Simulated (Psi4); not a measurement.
**CCSD(T)/def2-SVP (core potential) run of CHClInNO (SMILES O=C=[N][InH][Cl])**

What is the energy change on altering one bond length of CHClInNO at CCSD(T)/def2-SVP (core potential)? 

The results are computed with Psi4 1.11.

2 further runs of the same task are left out: 2 set aside as unsound or not needed. Runs told in other sessions of the task aren't counted.

**1. The molecule**

CHClInNO: 6 atoms, total charge 0, spin state singlet. As SMILES, `O=C=[N][InH][Cl]`. The coordinates come from a PBE0-D4/def2-TZVP relaxation. This is one conformer, not always the lowest.

Bond lengths: O1–C2 1.166 Å, C2–N3 1.205 Å, N3–In4 2.019 Å, In4–Cl5 2.315 Å, In4–H6 1.687 Å. Angles: O1–C2–N3 176.3°, C2–N3–In4 136.4°, N3–In4–Cl5 111.3°, N3–In4–H6 123.4°, Cl5–In4–H6 125.3°.

**2. A single-point energy at CCSD(T)/def2-SVP (core potential)**

Input file chclinno.in:

```
memory 2.2 GB

molecule {
  0 1
  O      1.628000    -2.320400     0.058100
  C      0.896600    -1.470900     0.379300
  N      0.136700    -0.626900     0.782100
  In    -0.744200     1.027900     0.031300
  Cl    -0.127000     1.382000    -2.172000
  H     -1.790100     2.008300     0.921200
  symmetry c1
}

set globals {
  basis           def2-SVP
  reference       rhf
  puream          true
  e_convergence   1e-09
  d_convergence   1e-08
  scf_type        pk
  num_frozen_docc 12
}

e, wfn = energy("ccsd(t)", return_wfn=True)
print_variables()
```

Run with:

```bash
$ psi4 -n 1 chclinno.in chclinno.out
```

chclinno.out:

```text
Psi4 1.11 release

   => Loading Basis Set <=

    Name: DEF2-SVP
    Role: ORBITAL
    Keyword: BASIS

    !!!  WARNING: ECP capability is in beta. Please check occupations closely.  !!!

         ---------------------------------------------------------
                                   SCF
                              RHF Reference
                        1 Threads,   2098 MiB Core
         ---------------------------------------------------------

  ==> Geometry <==

    Molecular point group: c1
    Full point group: C1

    Geometry (in Angstrom), charge = 0, multiplicity = 1:

       Center              X                  Y                   Z               Mass
    ------------   -----------------  -----------------  -----------------  -----------------
         O            1.903009733288    -2.864352358070     0.343226266631    15.994914619570
         C            1.171609733288    -2.014852358070     0.664426266631    12.000000000000
         N            0.411709733288    -1.170852358070     1.067226266631    14.003074004430
         IN          -0.469190266712     0.483947641930     0.316426266631   114.903878776000
         CL           0.148009733288     0.838047641930    -1.886873733369    34.968852682000
         H           -1.515090266712     1.464347641930     1.206326266631     1.007825032230

  Running in c1 symmetry.

  Rotational constants: A =      0.11196  B =      0.04582  C =      0.03251 [cm^-1]
  Rotational constants: A =   3356.40950  B =   1373.50065  C =    974.65504 [MHz]
  Nuclear repulsion =  275.012338807376409

  Charge       = 0
  Multiplicity = 1
  Electrons    = 60
  Nalpha       = 30
  Nbeta        = 30

  ==> Algorithm <==

  SCF Algorithm Type is PK.
  DIIS enabled.
  MOM disabled.
  Fractional occupation disabled.
  Guess Type is SAD.
  Energy threshold   = 1.00e-09
  Density threshold  = 1.00e-08
  Integral threshold = 1.00e-12

  ==> Primary Basis <==

  Basis Set: DEF2-SVP
    Blend: DEF2-SVP
    Number of shells: 39
    Number of basis functions: 91
    Number of Cartesian functions: 97
    Spherical Harmonics?: true
    Max angular momentum: 2

  Core potential: DEF2-SVP
    Number of shells: 4
    Number of ECP primitives: 18
    Number of ECP core electrons: 28
    Max angular momentum: 3

  ==> Integral Setup <==

  Using in-core PK algorithm.
   Calculation information:
      Number of atoms:                   6
      Number of AO shells:              39
      Number of primitives:             82
      Number of atomic orbitals:        97
      Number of basis functions:        91

      Integral cutoff                 1.00e-12
      Number of threads:                 1

  Performing in-core PK
  Using 17526782 doubles for integral storage.
  We computed 240993 shell quartets total.
  Whereas there are 304590 unique shell quartets.

  ==> DiskJK: Disk-Based J/K Matrices <==

    J tasked:                  Yes
    K tasked:                  Yes
    wK tasked:                  No
    Memory [MiB]:             1573
    Schwarz Cutoff:          1E-12

  Minimum eigenvalue in the overlap matrix is 3.0818047020E-03.
  Reciprocal condition number of the overlap matrix is 7.3088873153E-04.
    Using symmetric orthogonalization.

  ==> Pre-Iterations <==

  SCF Guess: Superposition of Atomic Densities via on-the-fly atomic UHF (no occupation information).

   -------------------------
    Irrep   Nso     Nmo
   -------------------------
     A         91      91
   -------------------------
    Total      91      91
   -------------------------

  ==> Iterations <==

                        Total Energy        Delta E     RMS |[F,P]|

   @RHF iter SAD:  -814.32095697142222   -8.14321e+02   0.00000e+00
   @RHF iter   1:  -816.15240642141362   -1.83145e+00   5.90738e-03 DIIS/ADIIS
   @RHF iter   2:  -816.22814956124705   -7.57431e-02   3.63883e-03 DIIS/ADIIS
   @RHF iter   3:  -816.27107975079309   -4.29302e-02   4.06426e-04 DIIS/ADIIS
   @RHF iter   4:  -816.27175387564318   -6.74125e-04   1.33321e-04 DIIS/ADIIS
   @RHF iter   5:  -816.27184761203364   -9.37364e-05   5.84646e-05 DIIS
   @RHF iter   6:  -816.27186540762443   -1.77956e-05   1.80587e-05 DIIS
   @RHF iter   7:  -816.27186752355306   -2.11593e-06   4.02047e-06 DIIS
   @RHF iter   8:  -816.27186775309451   -2.29541e-07   1.23549e-06 DIIS
   @RHF iter   9:  -816.27186777777069   -2.46762e-08   5.02820e-07 DIIS
   @RHF iter  10:  -816.27186778317741   -5.40672e-09   1.74510e-07 DIIS
   @RHF iter  11:  -816.27186778392002   -7.42602e-10   4.87227e-08 DIIS
   @RHF iter  12:  -816.27186778396526   -4.52474e-11   1.43079e-08 DIIS
   @RHF iter  13:  -816.27186778396754   -2.27374e-12   4.30710e-09 DIIS
  Energy and wave function converged.

  ==> Post-Iterations <==

    Orbital Energies [Eh]
    ---------------------

    Doubly Occupied:

       1A   -104.778733     2A    -20.592344     3A    -15.572599
       4A    -11.397002     5A    -10.541041     6A     -8.015442
       7A     -8.013263     8A     -8.013085     9A     -5.447022
      10A     -3.708224    11A     -3.702415    12A     -3.700039
      13A     -1.437472    14A     -1.222988    15A     -1.118077
      16A     -1.092408    17A     -1.091647    18A     -1.091115
      19A     -1.088864    20A     -1.034645    21A     -0.725087
      22A     -0.678740    23A     -0.636602    24A     -0.633487
      25A     -0.542407    26A     -0.487439    27A     -0.462258
      28A     -0.451657    29A     -0.435355    30A     -0.432587

    Virtual:

      31A      0.023280    32A      0.069927    33A      0.108289
      34A      0.154664    35A      0.197916    36A      0.227791
      37A      0.259489    38A      0.289799    39A      0.314391
      40A      0.333292    41A      0.378085    42A      0.440331
      43A      0.496111    44A      0.513384    45A      0.547166
      46A      0.598138    47A      0.641445    48A      0.684670
      49A      0.769628    50A      0.788558    51A      0.849959
      52A      0.929819    53A      1.023284    54A      1.050188
      55A      1.054571    56A      1.067812    57A      1.074244
      58A      1.127183    59A      1.141321    60A      1.156146
      61A      1.224452    62A      1.235299    63A      1.296911
      64A      1.343040    65A      1.367753    66A      1.432634
      67A      1.516496    68A      1.536814    69A      1.746836
      70A      1.826501    71A      1.827576    72A      1.838882
      73A      1.855298    74A      1.871337    75A      1.968810
      76A      2.102778    77A      2.549873    78A      2.595792
      79A      2.896405    80A      2.917342    81A      3.022510
      82A      3.023063    83A      3.121878    84A      3.725719
      85A      3.808019    86A      3.817533    87A      4.236391
      88A     16.358564    89A     17.014496    90A     17.429175
      91A     61.628333

    Final Occupation by Irrep:
              A
    DOCC [    30 ]
    NA   [    30 ]
    NB   [    30 ]

  @RHF Final Energy:  -816.27186778396754

   => Energetics <=

    Nuclear Repulsion Energy =            275.0123388073764090
    One-Electron Energy =               -1746.2803292182734367
    Two-Electron Energy =                 654.9961226269294912
    Total Energy =                       -816.2718677839675365

Computation Completed

Properties will be evaluated at   0.000000,   0.000000,   0.000000 [a0]

Properties computed using the SCF density matrix

 Multipole Moments:

 ------------------------------------------------------------------------------------
     Multipole            Electronic (a.u.)      Nuclear  (a.u.)        Total (a.u.)
 ------------------------------------------------------------------------------------

 L = 1.  Multiply by 2.5417464519 to convert [e a0] to [Debye]
 Dipole X            :        -31.7548450           30.7718920           -0.9829530
 Dipole Y            :         33.7663100          -32.7410953            1.0252147
 Dipole Z            :         19.5793764          -18.9400144            0.6393620
 Magnitude           :                                                    1.5575768

 ------------------------------------------------------------------------------------

	total time  =          1 seconds =       0.02 minutes
 MINTS: Wrapper to libmints.

   Calculation information:
      Number of threads:                 1
      Number of atoms:                   6
      Number of AO shells:              39
      Number of SO shells:              39
      Number of primitives:             82
      Number of atomic orbitals:        97
      Number of basis functions:        91

      Number of irreps:                  1
      Integral cutoff                 1.00e-12
      Number of functions per irrep: [  91 ]

 OEINTS: Overlap, kinetic, potential, dipole, and quadrupole integrals
         stored in file 35.

      Computing two-electron integrals...done
      Computed 6730009 non-zero two-electron integrals.
        Stored in file 33.

	Wfn Parameters:
	--------------------
	Wavefunction         = CCSD_T
	Number of irreps     = 1
	Number of MOs        = 91
	Number of active MOs = 79
	AO-Basis             = NONE
	Semicanonical        = false
	Reference            = RHF
	Print Level          = 1

	IRREP	# MOs	# FZDC	# DOCC	# SOCC	# VIRT	# FZVR
	-----	-----	------	------	------	------	------
	 A	   91	    12	    18	    0	    61	    0
	Transforming integrals...
	IWL integrals will be deleted.
	(OO|OO)...
	Presorting SO-basis two-electron integrals.
	Sorting File: SO Ints (nn|nn) nbuckets = 1
	Constructing frozen core operators
	Starting first half-transformation.
	Sorting half-transformed integrals.
	First half integral transformation complete.
	Starting second half-transformation.
	Two-electron integral transformation complete.
	(OO|OV)...
	Starting second half-transformation.
	Two-electron integral transformation complete.
	(OO|VV)...
	Starting second half-transformation.
	Two-electron integral transformation complete.
	(OV|OO)...
	Starting first half-transformation.
	Sorting half-transformed integrals.
	First half integral transformation complete.
	Starting second half-transformation.
	Two-electron integral transformation complete.
	(OV|OV)...
	Starting second half-transformation.
	Two-electron integral transformation complete.
	(OV|VV)...
	Starting second half-transformation.
	Two-electron integral transformation complete.
	(VV|OO)...
	Starting first half-transformation.
	Sorting half-transformed integrals.
	First half integral transformation complete.
	Starting second half-transformation.
	Two-electron integral transformation complete.
	(VV|OV)...
	Starting second half-transformation.
	Two-electron integral transformation complete.
	(VV|VV)...
	Starting second half-transformation.
	Two-electron integral transformation complete.
	Frozen core energy     =   -883.71667658729302

	Size of irrep 0 of <ab|cd> integrals:     13.846 (MW) /    110.767 (MB)
	Total:                                    13.846 (MW) /    110.767 (MB)

	Size of irrep 0 of <ia|bc> integrals:      4.086 (MW) /     32.685 (MB)
	Total:                                     4.086 (MW) /     32.685 (MB)

	Size of irrep 0 of tijab amplitudes:       1.206 (MW) /      9.645 (MB)
	Total:                                     1.206 (MW) /      9.645 (MB)

	Nuclear Rep. energy          =    275.01233880737641
	SCF energy                   =   -816.27186778396754
	One-electron energy          =   -385.80939303221368
	Two-electron energy          =    178.24186302816568
	Reference energy             =   -816.27186778396458

	total time  =          3 seconds =       0.05 minutes
            **************************
            *                        *
            *        CCENERGY        *
            *                        *
            **************************

    Nuclear Rep. energy (wfn)     =  275.012338807376409
    SCF energy          (wfn)     = -816.271867783967537
    Reference energy    (file100) = -816.271867783964581

    Input parameters:
    -----------------
    Wave function   =     CCSD_T
    Reference wfn   =     RHF
    Brueckner       =     No
    Memory (Mbytes) =     2200.0
    Maxiter         =     50
    R_Convergence   =     1.0e-07
    E_Convergence   =     1.0e-09
    Restart         =     Yes
    DIIS            =     Yes
    AO Basis        =     NONE
    ABCD            =     NEW
    Cache Level     =     2
    Cache Type      =     LOW
    Print Level     =     1
    Num. of threads =     1
    # Amps to Print =     10
    Print MP2 Amps? =     No
    Analyze T2 Amps =     No
    Print Pair Ener =     No
    Local CC        =     No
    SCS-MP2         =     False
    SCSN-MP2        =     False
    SCS-CCSD        =     False

MP2 correlation energy -0.6689649277120506
                Solving CC Amplitude Equations
                ------------------------------
  Iter             Energy              RMS        T1Diag      D1Diag    New D1Diag    D2Diag
  ----     ---------------------    ---------   ----------  ----------  ----------   --------
     0        -0.668964927712051    0.000e+00    0.000000    0.000000    0.000000    0.148721
     1        -0.662283533509072    9.680e-02    0.012241    0.042445    0.042445    0.134740
     2        -0.682657022032612    3.706e-02    0.011815    0.038474    0.038474    0.147871
     3        -0.688462408060868    1.545e-02    0.014286    0.047091    0.047091    0.151845
     4        -0.688351749993089    3.559e-03    0.014698    0.048290    0.048290    0.152747
     5        -0.688348920565635    1.552e-03    0.014853    0.048823    0.048823    0.153105
     6        -0.688376517015425    4.770e-04    0.014902    0.049011    0.049011    0.153171
     7        -0.688368869643942    1.962e-04    0.014911    0.049029    0.049029    0.153166
     8        -0.688364698610666    7.592e-05    0.014913    0.049029    0.049029    0.153159
     9        -0.688366920212102    3.220e-05    0.014914    0.049027    0.049027    0.153159
    10        -0.688365722115668    1.423e-05    0.014914    0.049025    0.049025    0.153158
    11        -0.688365808606284    5.203e-06    0.014914    0.049023    0.049023    0.153158
    12        -0.688365567766485    2.265e-06    0.014914    0.049023    0.049023    0.153158
    13        -0.688365560156456    9.136e-07    0.014914    0.049022    0.049022    0.153158
    14        -0.688365541813059    3.640e-07    0.014914    0.049022    0.049022    0.153158
    15        -0.688365546904780    1.644e-07    0.014914    0.049022    0.049022    0.153158
    16        -0.688365551159118    6.422e-08    0.014914    0.049022    0.049022    0.153158
    17        -0.688365550874831    2.821e-08    0.014914    0.049022    0.049022    0.153158
    18        -0.688365551270531    1.024e-08    0.014914    0.049022    0.049022    0.153158

    Iterations converged.

    Largest TIA Amplitudes:
             11   4        -0.0332130786
             10   5        -0.0329589413
             14   0        -0.0262462011
             10   7         0.0253673802
             11   6         0.0237838601
             12   1        -0.0160708879
              9   1         0.0154792026
             16  28         0.0145026961
             10  17         0.0143859701
             11   1         0.0143856900

    Largest TIjAb Amplitudes:
     16  16   5   5        -0.0377469600
     16  16   5   7         0.0296662461
     16  16   7   5         0.0296662461
     13  13   1   1        -0.0293103341
     14  14  23  23        -0.0277856827
     14  14  26  26        -0.0274540060
     10  10   5   5        -0.0268742758
     12  12   1   1        -0.0264951585
     17  17   4   4        -0.0256723845
     14  14  24  24        -0.0244256303

    SCF energy       (wfn)                    = -816.271867783967537
    Reference energy (file100)                = -816.271867783964581

    Opposite-spin MP2 correlation energy      =   -0.484977214077367
    Same-spin MP2 correlation energy          =   -0.183987713634683
    Singles MP2 correlation energy            =   -0.000000000000000
    MP2 correlation energy                    =   -0.668964927712051
      * MP2 total energy                      = -816.940832711676649

    Opposite-spin CCSD correlation energy     =   -0.524743346234066
    Same-spin CCSD correlation energy         =   -0.163622205036465
    Singles CCSD correlation energy           =    0.000000000000000
    CCSD correlation energy                   =   -0.688365551270531
      * CCSD total energy                     = -816.960233335235102

            **************************
            *                        *
            *        CCTRIPLES       *
            *                        *
            **************************

    Wave function   =    CCSD_T
    Reference wfn   =      RHF

    Nuclear Rep. energy (wfn)                =  275.012338807376409
    SCF energy          (wfn)                = -816.271867783967537
    Reference energy    (file100)            = -816.271867783964581
    CCSD energy         (file100)            =   -0.688365551270531
    Total CCSD energy   (file100)            = -816.960233335235102

    Number of ijk index combinations:             1140
    Approx. words needed per explicit thread:          907924
    Number of threads for explicit ijk threading:    1

    MKL num_threads set to 1 for explicit threading.

    (T) energy                                =   -0.025099189834289
      * CCSD(T) total energy                  = -816.985332525069452

  Variable Map:
  ----------------------------------------------------------------------------
  "(T) CORRECTION ENERGY"                 =>      -0.025099189834
  "CC D1 DIAGNOSTIC"                      =>       0.049022378511
  "CC D2 DIAGNOSTIC"                      =>       0.153157898906
  "CC NEW D1 DIAGNOSTIC"                  =>       0.049022378511
  "CC T1 DIAGNOSTIC"                      =>       0.014913759257
  "CCSD CORRELATION ENERGY"               =>      -0.688365551271
  "CCSD DOUBLES ENERGY"                   =>      -0.688365551271
  "CCSD ITERATIONS"                       =>      18.000000000000
  "CCSD OPPOSITE-SPIN CORRELATION ENERGY" =>      -0.524743346234
  "CCSD SAME-SPIN CORRELATION ENERGY"     =>      -0.163622205036
  "CCSD SINGLES ENERGY"                   =>       0.000000000000
  "CCSD TOTAL ENERGY"                     =>    -816.960233335235
  "CCSD(T) CORRELATION ENERGY"            =>      -0.713464741105
  "CCSD(T) TOTAL ENERGY"                  =>    -816.985332525069
  "CURRENT CORRELATION ENERGY"            =>      -0.713464741105
  "CURRENT ENERGY"                        =>    -816.985332525069
  "CURRENT REFERENCE ENERGY"              =>    -816.271867783968
  "DD SOLVATION ENERGY"                   =>       0.000000000000
  "HF KINETIC ENERGY"                     =>     700.022742658193
  "HF POTENTIAL ENERGY"                   =>   -1516.294610442161
  "HF TOTAL ENERGY"                       =>    -816.271867783968
  "HF VIRIAL RATIO"                       =>       2.166064783387
  "MP2 CORRELATION ENERGY"                =>      -0.668964927712
  "MP2 DOUBLES ENERGY"                    =>      -0.668964927712
  "MP2 OPPOSITE-SPIN CORRELATION ENERGY"  =>      -0.484977214077
  "MP2 SAME-SPIN CORRELATION ENERGY"      =>      -0.183987713635
  "MP2 SINGLES ENERGY"                    =>      -0.000000000000
  "MP2 TOTAL ENERGY"                      =>    -816.940832711677
  "NUCLEAR REPULSION ENERGY"              =>     275.012338807376
  "ONE-ELECTRON ENERGY"                   =>   -1746.280329218273
  "PCM POLARIZATION ENERGY"               =>       0.000000000000
  "PE ENERGY"                             =>       0.000000000000
  "SCF ITERATION ENERGY"                  =>    -816.271867783968
  "SCF ITERATIONS"                        =>      13.000000000000
  "SCF TOTAL ENERGY"                      =>    -816.271867783968
  "TWO-ELECTRON ENERGY"                   =>     654.996122626929

  Array Variable Map:
  ----------------------------------------------------------------------------
  "CURRENT DIPOLE"                        =>      -0.982952986289 ... 0.639361993193 1 by 3
  "SCF DIPOLE"                            =>      -0.982952986289 ... 0.639361993193 1 by 3
  "SCF TOTAL ENERGIES"                    =>    -814.320956971422 ... -816.271867783968 1 by 14

    Psi4 run time: 0:00:38.02
```

Run time: 39 s. Hardware: 1 thread of Intel Xeon 6975P-C (Granite Rapids), shared host; peak memory 0.57 GiB.

(Part 1 of 2 ends here.)
